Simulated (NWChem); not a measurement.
Molecule: aniline (C6H7N); SMILES c1(N)ccccc1

```xyz
14

N     -0.0559     2.3254     0.0000
C     -0.0067     0.9451     0.0000
C     -0.0058     0.2224     1.2062
C     -0.0051    -1.1687     1.2001
C     -0.0047    -1.8795     0.0000
C     -0.0051    -1.1687    -1.2001
C     -0.0058     0.2224    -1.2062
H      0.2543     2.7874    -0.8444
H      0.2543     2.7874     0.8444
H     -0.0098     0.7649     2.1560
H     -0.0033    -1.7050     2.1528
H     -0.0032    -2.9714     0.0000
H     -0.0033    -1.7050    -2.1528
H     -0.0098     0.7649    -2.1560
```
Atoms are numbered in this order, from 1.

Results from NWChem. Pople sets run with spherical d functions. The geometry was optimised at PBE0/def2-SVP. Level: M05-2X/6-31G* with SMD (1 M gas to 1 M solution), gas-phase geometry.

### Question
Among these, which solvent gives the lowest value of “cavity-dispersion-structure term (kcal/mol)”?
A. 1-propanol
B. ethyl acetate
C. n-hexane
D. water

### Answer
C, n-hexane. Values: n-hexane -2.7; ethyl acetate -1.3; 1-propanol -0.3; water 3.1
